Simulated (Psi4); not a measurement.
# A workflow on WH2O4 (tungstic acid), part 2 of 3

Psi4 1.11. The steps go on from the part before.

**3. A geometry optimisation at PBE0-D4/def2-TZVP (density fitting, core potential) (run 2)**

The input, input.inp:

```
memory 5.5 GB

molecule {
  O     -1.271955     1.518348     0.036265
  W     -0.077548     0.289717     0.244682
  O      0.660677     0.631468     1.767155
  O     -0.890446    -1.420791     0.282747
  O      1.212737     0.382694    -1.141305
  H     -1.642906    -1.753455     0.802581
  H      1.817013     1.107229    -1.381713
  units angstrom
  symmetry c1
}

set basis def2-TZVP
set reference rks
set scf_type df
set geom_maxiter 50
set max_force_g_convergence 0.0002

optimize("pbe0-d4")
```

The run is started by

```
psi4 -n 2 input.inp input.out
```

input.out:

```text
Psi4 1.11 release

gradient() will perform analytic gradient computation.

   => Loading Basis Set <=

    Name: DEF2-TZVP
    Role: ORBITAL
    Keyword: BASIS

    !!!  WARNING: ECP capability is in beta. Please check occupations closely.  !!!

   => PBE0-D4(BJ,EEQ)ATM: Empirical Dispersion <=

        a1 =       0.400856
        a2 =       5.029288
       alp =      16.000000
        s6 =       1.000000
        s8 =       1.200655
        s9 =       1.000000
        ga =       3.000000
        gc =       2.000000
        wf =       6.000000

         ---------------------------------------------------------
                                   SCF
                              RKS Reference
                        2 Threads,   5245 MiB Core
         ---------------------------------------------------------

  ==> Geometry <==

    Molecular point group: c1
    Full point group: C1

    Geometry (in Angstrom), charge = 0, multiplicity = 1:

       Center              X                  Y                   Z               Mass
    ------------   -----------------  -----------------  -----------------  -----------------
         O           -1.197091382010     1.236590291817    -0.201941444306    15.994914619570
         W           -0.002684382010     0.007959291817     0.006475555694   183.950930920000
         O            0.735540617990     0.349710291817     1.528948555694    15.994914619570
         O           -0.815582382010    -1.702548708183     0.044540555694    15.994914619570
         O            1.287600617990     0.100936291817    -1.379511444306    15.994914619570
         H           -1.568042382010    -2.035212708183     0.564374555694     1.007825032230
         H            1.891876617990     0.825471291817    -1.619919444306     1.007825032230

  Running in c1 symmetry.

  Rotational constants: A =      0.12584  B =      0.11217  C =      0.10279 [cm^-1]
  Rotational constants: A =   3772.61139  B =   3362.71662  C =   3081.70165 [MHz]
  Nuclear repulsion =  221.504867901531725

  Charge       = 0
  Multiplicity = 1
  Electrons    = 48
  Nalpha       = 24
  Nbeta        = 24

  ==> Algorithm <==

  SCF Algorithm Type is DF.
  DIIS enabled.
  MOM disabled.
  Fractional occupation disabled.
  Guess Type is SAD.
  Energy threshold   = 1.00e-08
  Density threshold  = 1.00e-08
  Integral threshold = 1.00e-12

  ==> Primary Basis <==

  Basis Set: DEF2-TZVP
    Blend: DEF2-TZVP
    Number of shells: 66
    Number of basis functions: 176
    Number of Cartesian functions: 202
    Spherical Harmonics?: true
    Max angular momentum: 3

  Core potential: DEF2-TZVP
    Number of shells: 4
    Number of ECP primitives: 10
    Number of ECP core electrons: 60
    Max angular momentum: 3

  ==> DFT Potential <==

   => LibXC <=

    Version 7.1.2

   => Composite Functional: PBE0-D4BJEEQATM <=

    PBE0-d4bjeeqatm Hyb-GGA Exchange-Correlation Functional

    Deriv               =              1
    GGA                 =           TRUE
    Meta                =          FALSE

    Exchange Hybrid     =           TRUE
    MP2 Hybrid          =          FALSE

   => Exchange Functionals <=

    0.7500   Perdew, Burke & Ernzerhof

   => Exact (HF) Exchange <=

    0.2500               HF

   => Correlation Functionals <=

    1.0000   Perdew, Burke & Ernzerhof

   => LibXC Density Thresholds  <==

    XC_HYB_GGA_XC_PBEH:  1.00E-15

   => Molecular Quadrature <=

    Radial Scheme          =       TREUTLER
    Pruning Scheme         =           NONE
    Nuclear Scheme         =       TREUTLER

    Blocking Scheme        =         OCTREE
    BS radius alpha        =              1
    Pruning alpha          =              1
    Radial Points          =             75
    Spherical Points       =            302
    Total Points           =         152688
    Total Blocks           =           1212
    Max Points             =            255
    Max Functions          =            170
    Weights Tolerance      =       1.00E-15

   => Loading Basis Set <=

    Name: (DEF2-TZVP AUX)
    Role: JKFIT
    Keyword: DF_BASIS_SCF

  ==> Integral Setup <==

  DFHelper Memory: AOs need 0.138 GiB; user supplied 3.332 GiB.
  SCF_SUBTYPE=INCORE selected. In-core MEM_DF algorithm will be used.
  Using in-core AOs.

  ==> MemDFJK: Density-Fitted J/K Matrices <==

    J tasked:                   Yes
    K tasked:                   Yes
    wK tasked:                   No
    Memory [MiB]:              3411
    Algorithm:                 Core
    Schwarz Cutoff:           1E-12
    Mask sparsity (%):       4.4744
    Fitting Condition:        1E-10

   => Auxiliary Basis Set <=

  Basis Set: (DEF2-TZVP AUX)
    Blend: DEF2-UNIVERSAL-JKFIT
    Number of shells: 157
    Number of basis functions: 571
    Number of Cartesian functions: 753
    Spherical Harmonics?: true
    Max angular momentum: 6

  Cached 100.0% of DFT collocation blocks in 0.510 [GiB].

  Minimum eigenvalue in the overlap matrix is 2.3228776331E-03.
  Reciprocal condition number of the overlap matrix is 4.2943012420E-04.
    Using symmetric orthogonalization.

  ==> Pre-Iterations <==

  SCF Guess: Superposition of Atomic Densities via on-the-fly atomic UHF (no occupation information).

   -------------------------
    Irrep   Nso     Nmo
   -------------------------
     A        176     176
   -------------------------
    Total     176     176
   -------------------------

  ==> Iterations <==

                           Total Energy        Delta E     RMS |[F,P]|

[... 1 line left out ...]
   @DF-RKS iter   1:  -368.10324004861479   -5.05521e-01   9.75961e-03 DIIS/ADIIS
[... 4 lines left out ...]
   @DF-RKS iter   6:  -369.20222787253033   -7.57853e-04   4.26218e-04 DIIS/ADIIS
[... 4 lines left out ...]
   @DF-RKS iter  11:  -369.20442593171157   -9.34366e-08   4.21591e-07 DIIS
[... 29 lines left out ...]
    Final Occupation by Irrep:
[... 12 lines left out ...]
    DFT Exchange-Correlation Energy =     -32.2156728298404929
[... 18 lines left out ...]
 Dipole Y            :          1.7033306           -2.3069890           -0.6036583
[... 141 lines left out ...]
	   Step    Total Energy     Delta E     Max Force     RMS Force      Max Disp      RMS Disp   ~
[... 149 lines left out ...]
   @DF-RKS iter   0:  -369.30458118558386   -3.69305e+02   4.84119e-03
[... 4 lines left out ...]
   @DF-RKS iter   5:  -369.20510311427716   -2.66848e-06   1.32740e-05 DIIS
[... 4 lines left out ...]
   @DF-RKS iter  10:  -369.20510504915239   -2.01339e-10   3.74006e-09 DIIS
[... 18 lines left out ...]
    One-Electron Energy =                -979.3008130107525631
[... 4 lines left out ...]
    Total Energy =                       -369.2051050491523938
[... 113 lines left out ...]
	                                 ==> Convergence Check <==
[... 121 lines left out ...]
                           Total Energy        Delta E     RMS |[F,P]|
[... 5 lines left out ...]
   @DF-RKS iter   4:  -369.20660600166343   -4.53961e-05   1.78145e-05 DIIS
[... 4 lines left out ...]
   @DF-RKS iter   9:  -369.20660960742765   -1.17382e-10   5.62907e-08 DIIS
[... 18 lines left out ...]
    Nuclear Repulsion Energy =            224.0068121559451697
[... 4 lines left out ...]
    VV10 Nonlocal Energy =                  0.0000000000000000
[... 62 lines left out ...]
    Weights Tolerance      =       1.00E-15
[... 136 lines left out ...]
    Weights Tolerance      =       1.00E-15
[... 24 lines left out ...]
   @DF-RKS iter   3:  -369.20662378090680   -2.76411e-06   3.25494e-06 DIIS
[... 4 lines left out ...]
   @DF-RKS iter   8:  -369.20662389607742   -8.12861e-12   2.50468e-08 DIIS
[... 18 lines left out ...]
    Nuclear Repulsion Energy =            224.1136899130883080
[... 4 lines left out ...]
    VV10 Nonlocal Energy =                  0.0000000000000000
[... 62 lines left out ...]
    Weights Tolerance      =       1.00E-15
[... 136 lines left out ...]
    Weights Tolerance      =       1.00E-15
[... 35 lines left out ...]
   @DF-RKS iter   3:  -369.20663325673871   -2.35996e-06   4.13219e-06 DIIS
[... 4 lines left out ...]
   @DF-RKS iter   8:  -369.20663345102435   -3.99609e-11   1.53788e-08 DIIS
[... 18 lines left out ...]
    Nuclear Repulsion Energy =            224.1164693699529664
[... 4 lines left out ...]
    VV10 Nonlocal Energy =                  0.0000000000000000
[... 62 lines left out ...]
    Weights Tolerance      =       1.00E-15
[... 136 lines left out ...]
    Weights Tolerance      =       1.00E-15
[... 24 lines left out ...]
   @DF-RKS iter   3:  -369.20663910428169   -3.62424e-07   4.02026e-06 DIIS
[... 4 lines left out ...]
   @DF-RKS iter   8:  -369.20663928974551   -2.85354e-11   1.36707e-08 DIIS
[... 18 lines left out ...]
    Nuclear Repulsion Energy =            224.1104725888785651
[... 4 lines left out ...]
    VV10 Nonlocal Energy =                  0.0000000000000000
[... 62 lines left out ...]
    Weights Tolerance      =       1.00E-15
[... 136 lines left out ...]
    Weights Tolerance      =       1.00E-15
[... 24 lines left out ...]
   @DF-RKS iter   3:  -369.20664130164045   -1.87386e-07   1.16728e-06 DIIS
[... 4 lines left out ...]
   @DF-RKS iter   8:  -369.20664131742217   -7.78755e-12   6.23418e-09 DIIS
[... 37 lines left out ...]
    One-Electron Energy =                -974.9274711054983982
[... 4 lines left out ...]
    Total Energy =                       -369.2066413174221680
[... 1 line left out ...]
Computation Completed

Properties will be evaluated at   0.000000,   0.000000,   0.000000 [a0]

Properties computed using the SCF density matrix

 Multipole Moments:

 ------------------------------------------------------------------------------------
     Multipole            Electronic (a.u.)      Nuclear  (a.u.)        Total (a.u.)
 ------------------------------------------------------------------------------------

 L = 1.  Multiply by 2.5417464519 to convert [e a0] to [Debye]
 Dipole X            :         -0.6652615            0.8145625            0.1493011
 Dipole Y            :          2.3121998           -2.9061145           -0.5939148
 Dipole Z            :          1.9699506           -2.5089419           -0.5389913
 Magnitude           :                                                    0.8158046

 ------------------------------------------------------------------------------------

	total time  =          5 seconds =       0.08 minutes

         ------------------------------------------------------------
                                   SCF GRAD
         ------------------------------------------------------------

  ==> Geometry <==

    Molecular point group: c1
    Full point group: C1

    Geometry (in Angstrom), charge = 0, multiplicity = 1:

       Center              X                  Y                   Z               Mass
    ------------   -----------------  -----------------  -----------------  -----------------
         O           -1.188649653537     1.215475392536    -0.206980709911    15.994914619570
         W           -0.003371381228     0.011680702661     0.009939077570   183.950930920000
         O            0.731875124108     0.341280394207     1.510966685088    15.994914619570
         O           -0.789665103273    -1.691263654240     0.023154800635    15.994914619570
         O            1.263859409643     0.079797055835    -1.371264426384    15.994914619570
         H           -1.535059362247    -2.035070419831     0.517399870469     1.007825032230
         H            1.873948414914     0.771377490780    -1.631232640970     1.007825032230

  Nuclear repulsion =  224.118586012948242

   => Molecular Quadrature <=

    Radial Scheme          =       TREUTLER
    Pruning Scheme         =           NONE
    Nuclear Scheme         =       TREUTLER

    Blocking Scheme        =         OCTREE
    BS radius alpha        =              1
    Pruning alpha          =              1
    Radial Points          =             75
    Spherical Points       =            302
    Total Points           =         152646
    Total Blocks           =           1208
    Max Points             =            256
    Max Functions          =            170
    Weights Tolerance      =       1.00E-15

  -Total Gradient:
     Atom            X                  Y                   Z
    ------   -----------------  -----------------  -----------------
       1       -0.000024410740     0.000036079771     0.000003062602
       2       -0.000006988674     0.000100364005     0.000123757992
       3       -0.000046350261     0.000077945681     0.000035196646
       4       -0.000126582786     0.000122566444    -0.000204739777
       5        0.000057579290    -0.000087540345     0.000122442557
       6        0.000111269305    -0.000039716336     0.000196266854
       7       -0.000109100560     0.000110973429    -0.000070500996

	total time  =          6 seconds =       0.10 minutes

    			-----------------------------------------

    			 OPTKING 3.0: for geometry optimizations

    			        with contributions from

    			-----------------------------------------

	                            ===> Fragment 1 <==

	 Z (Atomic Numbers)          Masses                          Geom
	       8.000000            15.994915         -2.24622230  2.29691560 -0.39113685
	      74.000000            183.950931        -0.00637099  0.02207333  0.01878213
	       8.000000            15.994915          1.38304354  0.64492648  2.85531322
	       8.000000            15.994915         -1.49225078 -3.19602511  0.04375623
	       8.000000            15.994915          2.38834815  0.15079458 -2.59131421
	       1.000000             1.007825         -2.90084178 -3.84572574  0.97774405
	       1.000000             1.007825          3.54124928  1.45769220 -3.08258294

	 - Coordinate -           - BOHR/RAD -       - ANG/DEG -
	 R(1,2)           =         3.218676           1.703250
	 R(2,3)           =         3.219368           1.703616
	 R(2,4)           =         3.544661           1.875754
[... 16 lines of this table left out ...]
	 D(5,2,4,6)       =        -2.998068        -171.776662

	        --- Internal Coordinate Step in ANG or DEG, aJ/ANG or AJ/DEG ---
	-------------------------------------------------------------------------------
	           Coordinate      Previous         Force          Change          New
	           ----------      --------        ------          ------        ------
	               R(1,2)       1.70325        0.00002       -0.00001       1.70324
	               R(2,3)       1.70362       -0.00002       -0.00004       1.70357
	               R(2,4)       1.87575        0.00004       -0.00015       1.87560
[... 16 lines of this table left out ...]
	           D(5,2,4,6)    -171.77666        0.00001        0.43351    -171.34315
	-------------------------------------------------------------------------------

	                                 ==> Convergence Check <==

	Measures of convergence in internal coordinates in au.

	Criteria marked as inactive (o), active & met (*), and active & unmet ( ).

	----------------------------------------------------------------------------------------------
	   Step    Total Energy     Delta E     Max Force     RMS Force      Max Disp      RMS Disp
	----------------------------------------------------------------------------------------------
	  Convergence Criteria              o    2.00e-04 *             o             o             o
	----------------------------------------------------------------------------------------------
	     7    -369.20664132   -2.03e-06 o    1.77e-04 *    6.17e-05 o    8.40e-03 o    3.85e-03 o  ~
	----------------------------------------------------------------------------------------------

Next Geometry in Ang
	Fragment 1 (Ang)

	    O  -1.1898608847   1.2143099454  -0.2062299236
	    W  -0.0033934830   0.0115469690   0.0098295897
	    O   0.7324856269   0.3415241570   1.5104161788
	    O  -0.7890424834  -1.6915081070   0.0256505694
	    O   1.2633051528   0.0821825037  -1.3712749628
	    H  -1.5369539638  -2.0352598293   0.5159101322
	    H   1.8763974834   0.7704813231  -1.6323189271

    Final optimized geometry and variables:
    Molecular point group: c1
    Full point group: C1

    Geometry (in Angstrom), charge = 0, multiplicity = 1:

    O           -1.188649653537     1.215475392536    -0.206980709911
    W           -0.003371381228     0.011680702661     0.009939077570
    O            0.731875124108     0.341280394207     1.510966685088
    O           -0.789665103273    -1.691263654240     0.023154800635
    O            1.263859409643     0.079797055835    -1.371264426384
    H           -1.535059362247    -2.035070419831     0.517399870469
    H            1.873948414914     0.771377490780    -1.631232640970

    Psi4 run time: 0:01:27.99

[set-up sections that repeat, and orbital energies of the middle runs, are left out above]
```

The script printed:

```text
Optimizer: Optimization complete!
```

Wall time 90 s (2 threads of Intel Xeon Platinum 8259CL at 2.50GHz (Skylake/Cascade Lake), shared host); peak memory 1.1 GiB.

The path in brief:

```
step  energy from the first frame kept (eV)  largest force (eV/Å)
   0                                 0.0000                1.4302
   1                                -0.0185                1.4268
   2                                -0.0594                0.0844
   3                                -0.0598                0.0322
   4                                -0.0601                0.0166
   5                                -0.0602                0.0165
   6                                -0.0603                0.0139
```

After the run. Bond lengths: O1–W2 1.703 Å, W2–O3 1.704 Å, W2–O4 1.876 Å, W2–O5 1.876 Å, O4–H6 0.958 Å, O5–H7 0.958 Å. Angles: O1–W2–O3 106.0°, O1–W2–O4 110.5°, O1–W2–O5 110.5°, O3–W2–O4 110.5°, O3–W2–O5 110.5°, O4–W2–O5 108.7°, W2–O4–H6 131.0°, W2–O5–H7 131.0°.

(Part 2 of 3 ends here.)
